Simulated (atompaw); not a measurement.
# Mercury: generating and testing a PAW (atompaw) potential

Aim: build the potential from the settings below, then test how well it stands in for the atom: scattering, ghost states and the plane-wave cutoff that it needs.

Program: atompaw 4.2.0.5. Reference atom: PBE, scalar-relativistic, spherical and spin-unpolarised. All values are calculated.

## Step 1: The atom and the settings

The settings as typed:

| Property | Result |
| --- | --- |
| element | mercury (Hg, Z = 80) |
| type | PAW |
| frozen core | [Kr] 4d10 4f14 |
| valence charge | 20 |
| reference configuration | 5s2 5p6 5d10 6s2 6p0 |
| partial waves | 5s (bound): rc 1.45 bohr; 6s (bound): rc 1.65 bohr; 5p (bound): rc 1.25 bohr; 6p (bound, empty): rc 1.80 bohr; 5d (bound): rc 1.80 bohr; 5d channel at 1.6 Ry: rc 1.75 bohr |
| local potential | troulliermartins scheme with l = 3 at 0 Ry, radius 1.70 bohr |
| core correction | smooth core density matched at 1.20 bohr |
| augmentation charge | sinc compensation charge, radius 1.55 bohr; PAW radius 1.80 bohr; waves and projectors: custom polynom gramschmidtortho |

The outer shells as boxes (Hund's rule for the drawing; the calculation is spin-unpolarised):

```
[Kr] core
4d [↑↓][↑↓][↑↓][↑↓][↑↓]
4f [↑↓][↑↓][↑↓][↑↓][↑↓][↑↓][↑↓]
5s [↑↓]
5p [↑↓][↑↓][↑↓]
5d [↑↓][↑↓][↑↓][↑↓][↑↓]
6s [↑↓]
6p [  ][  ][  ]
```

The nodes and maxima of the atom's own shells, from an earlier all-electron run, set the scale for the radii.

All-electron outer shells of the reference configuration (PBE, scalar-relativistic, ld1.x):

```csv
shell,level (eV),outermost node (bohr),outermost maximum (bohr)
4d,-348.74,0.20,0.40
5s,-118.18,0.47,0.82
4f,-95.89,–,0.37
5p,-66.52,0.51,0.93
5d,-9.86,0.55,1.17
6s,-6.82,1.08,2.21
6p,-1.05,1.28,3.34
```

## Step 2: Generating the potential

Input file Hg.input:

```
Hg 80
GGA-PBE scalarrelativistic loggrid 2001 logderivrange -11 5 401
6 6 5 4 0 0
6 1 0
0 0 0
c
c
c
c
v
v
c
c
c
v
v
c
c
v
c
2
1.80 1.55 1.70 1.20
n
n
y
1.6
n
custom polynom gramschmidtortho sinc
3 0 troulliermartins
1.45
1.65
1.25
1.80
1.80
1.75
PWSCFOUT
UPFDX 0.0125d0 UPFXMIN -7.d0 UPFZMESH 80.d0
END
```

Run with:

```console
$ atompaw < Hg.input > Hg.log
```

What the program wrote to the file Hg (summary file):

```text
 Completed calculations for Hg (AE)

 Exchange-correlation type: GGA, Perdew-Burke-Ernzerhof

 Radial integration grid is logarithmic 
 r0 =   8.5902065E-05 h =   6.8721652E-03   n =      2001 rmax =   8.0000000E+01

 Scalar relativistic calculation

 AEatom converged in  35 iterations
   nz     =  80.00
   delta  =       1.134943012872E-14

 All Electron Orbital energies:         
  n  l      occupancy      energy
  1  0      2.0000000E+00 -6.1142201E+03
  2  0      2.0000000E+00 -1.0836158E+03
  3  0      2.0000000E+00 -2.5714469E+02
  4  0      2.0000000E+00 -5.6539252E+01
  5  0      2.0000000E+00 -8.6862524E+00
  6  0      2.0000000E+00 -5.0103207E-01
  2  1      6.0000000E+00 -9.3424286E+02
  3  1      6.0000000E+00 -2.1399802E+02
  4  1      6.0000000E+00 -4.2397039E+01
  5  1      6.0000000E+00 -4.8888260E+00
  6  1      0.0000000E+00 -7.6852217E-02
  3  2      1.0000000E+01 -1.6865850E+02
  4  2      1.0000000E+01 -2.5632218E+01
  5  2      1.0000000E+01 -7.2472798E-01
  4  3      1.4000000E+01 -7.0475893E+00

 Total energy
   Total                    :   -39245.42379088815505

 ---
 Completed calculations for Hg (SC)

 Exchange-correlation type: GGA, Perdew-Burke-Ernzerhof

 Radial integration grid is logarithmic 
 r0 =   8.5902065E-05 h =   6.8721652E-03   n =      2001 rmax =   8.0000000E+01

 Scalar relativistic calculation

 SCatom converged in   5 iterations
   nz     =  80.00
   delta  =       1.520326677040E-15

 Valence Electron Orbital energies:         
  n  l      occupancy      energy
   5  0      2.0000000E+00 -8.6862524E+00
   6  0      2.0000000E+00 -5.0103207E-01
   5  1      6.0000000E+00 -4.8888260E+00
   6  1      0.0000000E+00 -7.6852216E-02
   5  2      1.0000000E+01 -7.2472798E-01

 Total energy
   Total                    :   -39245.42379084289132
   Valence                  :    -1011.30092626929968

 PAW parameters: 
       lmax =            2
         rc =    1.8013652190821421     
        irc =         1449
   rc_shape =    1.5592765440662986     
    rc_vloc =    1.7049994970470506     
    rc_core =    1.2008903528185870     
   Vloc: Norm-conserving Troullier-Martins with l= 3;e=   0.0000E+00
   Projector type: polynomial pseudization + Gram-Schmidt ortho.
   Sinc^2 compensation charge shape zeroed at   1.5593E+00

 Number of basis functions     6
 No.   n  nodes  l      Energy         Cp coeff         Occ
  1    5    4    0   -0.8686252E+01  0.1000000E+01  0.2000000E+01
  2    6    5    0   -0.5010321E+00  0.9582848E-01  0.2000000E+01
  3    5    3    1   -0.4888826E+01  0.1000000E+01  0.6000000E+01
  4    6    4    1   -0.7685222E-01  0.8944022E+00  0.0000000E+00
  5    5    2    2   -0.7247280E+00  0.1000000E+01  0.1000000E+02
  6  999    3    2    0.1600000E+01 -0.1291372E+02  0.0000000E+00

 Eigenvalues of overlap operator (in the basis of projectors):
    1        3.85484036E-01
    2        6.33033980E-01
    3        2.03534032E+00
    4        5.73980508E+00
    5        3.64518834E+02
    6        1.69954255E+03

 Orbital leakage outside PAW augmentation regions
   orb  is_core?  %out_of_sphere
   1 0    T           0.00
   2 0    T           0.00
   3 0    T           0.00
   4 0    T           0.00
   5 0    F           0.73
   6 0    F          83.41
   2 1    T           0.00
   3 1    T           0.00
   4 1    T           0.00
   5 1    F           3.22
   6 1    F          97.16
   3 2    T           0.00
   4 2    T           0.00
   5 2    F          25.65
   4 3    T           0.03

 Summary of PAW energies
   Total valence energy     :  -1011.30096086064043
   Smooth energy            :    107.48388612096359
   One center               :  -1118.78484698160401
   Smooth kinetic           :     91.51737427985728
   Vloc energy              :     -7.62523386804554
   Smooth exch-corr         :    -34.19132088881263
   One-center xc            :   -706.43321483557406
```

Run time: 18 s. Hardware: 1 thread of Intel Xeon Platinum 8259CL at 2.50GHz, shared host.

All-electron and pseudo partial waves u(r) = r·R(r), from the program's wave files:

```
r (bohr)    5s AE   5s PS
   0.069  -0.1356  0.2347
   0.138   0.4869  0.4624
   0.208  -0.0573  0.6794
   0.277  -0.6139  0.8733
   0.346  -0.6759  1.0421
   0.415  -0.3594  1.1818
   0.485   0.1083  1.2904
   0.554   0.5486  1.3633
   0.623   0.8913  1.4024
   0.692   1.1169  1.4086
   0.762   1.2362  1.3839
   0.831   1.2677  1.3327
   0.900   1.2372  1.2595
   0.969   1.1655  1.1693
   1.038   1.0696  1.0676
   1.108   0.9606  0.9582
   1.177   0.8507  0.8493
   1.246   0.7440  0.7435
   1.315   0.6443  0.6442
   1.385   0.5522  0.5522
   1.454   0.4712  0.4712
   1.523   0.4000  0.4000
   1.592   0.3379  0.3379
   1.662   0.2836  0.2836
   1.731   0.2379  0.2379
   1.800   0.1990  0.1990
```

## Step 3: Logarithmic derivatives

Taken from the files of the generation run. The phase is arctan(r·u′/u) with u = r·R, unwrapped, with energies in Ry. A pole is an energy at which the radial function vanishes at the test radius. The pseudo phase is shifted by a multiple of π to meet the all-electron one at the reference energy. Levels narrower than the energy grid can be missing from the poles. The last column is the largest difference on the grid between −1 and +1 Ry.

| channel | radius (bohr) | reference (Ry) | poles AE | poles PS | window around the reference with phases within 0.05 rad (Ry) | largest difference near zero (rad) |
| --- | --- | --- | --- | --- | --- | --- |
| s | 1.80 | -0.50 | -8.48 | -8.48 | the whole range | 0.004 |
| p | 1.80 | -0.08 | -4.34 | -4.34 | below 2.8 | 0.001 |
| d | 1.80 | -0.72 | 1.01 | 1.01 | the whole range | 0.000 |

Phases (rad) along the scan:

```
E (Ry)    s AE    s PS    d AE    d PS
-11.00   1.357   1.357   1.397   1.398
-10.52   1.341   1.341   1.393   1.393
-10.04   1.316   1.316   1.388   1.389
 -9.56   1.262   1.263   1.383   1.383
 -9.08   1.000   1.001   1.377   1.378
 -8.60  -1.484  -1.483   1.371   1.371
 -8.12  -1.672  -1.672   1.364   1.365
 -7.64  -1.722  -1.721   1.356   1.357
 -7.16  -1.748  -1.748   1.348   1.348
 -6.68  -1.768  -1.768   1.338   1.338
 -6.20  -1.785  -1.785   1.326   1.327
 -5.72  -1.802  -1.801   1.313   1.313
 -5.24  -1.818  -1.818   1.297   1.297
 -4.76  -1.837  -1.836   1.277   1.277
 -4.28  -1.857  -1.857   1.252   1.252
 -3.80  -1.881  -1.880   1.219   1.219
 -3.32  -1.908  -1.908   1.173   1.174
 -2.84  -1.942  -1.942   1.105   1.105
 -2.36  -1.984  -1.984   0.990   0.990
 -1.88  -2.039  -2.039   0.762   0.762
 -1.40  -2.114  -2.114   0.214   0.214
 -0.92  -2.219  -2.219  -0.679  -0.679
 -0.44  -2.375  -2.375  -1.176  -1.176
  0.04  -2.618  -2.618  -1.387  -1.387
  0.52  -2.985  -2.983  -1.499  -1.499
  1.00  -3.433  -3.429  -1.570  -1.570
  1.48  -3.821  -3.815  -1.621  -1.621
  1.96  -4.083  -4.078  -1.662  -1.662
  2.44  -4.253  -4.247  -1.698  -1.698
  2.92  -4.365  -4.359  -1.732  -1.732
  3.40  -4.444  -4.438  -1.766  -1.766
  3.88  -4.502  -4.496  -1.803  -1.803
  4.36  -4.547  -4.541  -1.845  -1.846
  4.84  -4.582  -4.576  -1.896  -1.897
```

## Step 4: Plane-wave convergence, by spherical Bessel functions

This step uses the generator's waves and projectors in a separate script. Basis: spherical Bessel functions vanishing at 20 bohr, q² up to the cutoff; potential fixed at the reference.

All-electron valence levels (Ry): 5s -8.6863, 6s -0.5010, 5p -4.8888, 6p -0.0769, 5d -0.7247. The lowest levels of each channel (Ry) by cutoff; the last column sums, over occupied levels, occupation times the distance from the level at 400 Ry. A positive value at high cutoff is not a bound level.

```
cutoff (Ry)     s #1     s #2     p #1     p #2     d #1    f #1  Σ f·Δε (mRy)
          8  -7.3164  -0.3723  -0.5133   0.0242  -0.0193  0.1154       36304.5
         12  -8.2825  -0.4686  -1.8156  -0.0330  -0.3505  0.1154       23054.2
         21  -8.6750  -0.5004  -4.5938  -0.0763  -0.6965  0.1154        2076.4
         30  -8.6846  -0.5006  -4.8739  -0.0767  -0.7230  0.1154         111.1
         45  -8.6859  -0.5010  -4.8876  -0.0768  -0.7241  0.1154          15.0
         50  -8.6861  -0.5010  -4.8877  -0.0768  -0.7245  0.1154           9.1
         55  -8.6862  -0.5010  -4.8880  -0.0768  -0.7246  0.1154           6.3
         80  -8.6862  -0.5010  -4.8888  -0.0768  -0.7247  0.1154           0.6
        100  -8.6862  -0.5010  -4.8888  -0.0768  -0.7247  0.1154           0.2
        400  -8.6862  -0.5010  -4.8888  -0.0768  -0.7247  0.1154           0.0
```

The sum stays within 10 mRy from 50 Ry and within 1 mRy from 80 Ry. The sum leaves out empty levels, which can need more. Ghost test: no level below the all-electron spectrum of its channel (s, p, d, f tested).

## Step 5: Summary of results

```
                                                quantity                                      value
               cutoffs for 10 and 1 mRy, occupied levels                            50 Ry and 80 Ry
                                            bound ghosts                                 none found
largest phase difference near zero energy, channels read                                  0.004 rad
         lowest eigenvalue of the overlap (Bessel basis)                                  0.523 (s)
        share of valence orbitals outside the PAW sphere  5s 1 %, 6s 83 %, 5p 3 %, 6p 97 %, 5d 26 %
                                                UPF file                                    written
```

In words: The potential is of middling hardness: the looser tolerance needs 50 Ry. The slowest occupied level is 5p: taken alone it needs 55 Ry to come within 1 mRy, against 45 Ry for 5d. The Bessel-basis test finds no level below the valence levels. Near zero energy the phases of the channels with partial waves agree within 0.004 rad. Note that the frozen 4f shell (-96 eV) lies hardly deeper, if at all, than the valence 5s shell (-118 eV). All of this concerns the isolated atom, not yet a solid.
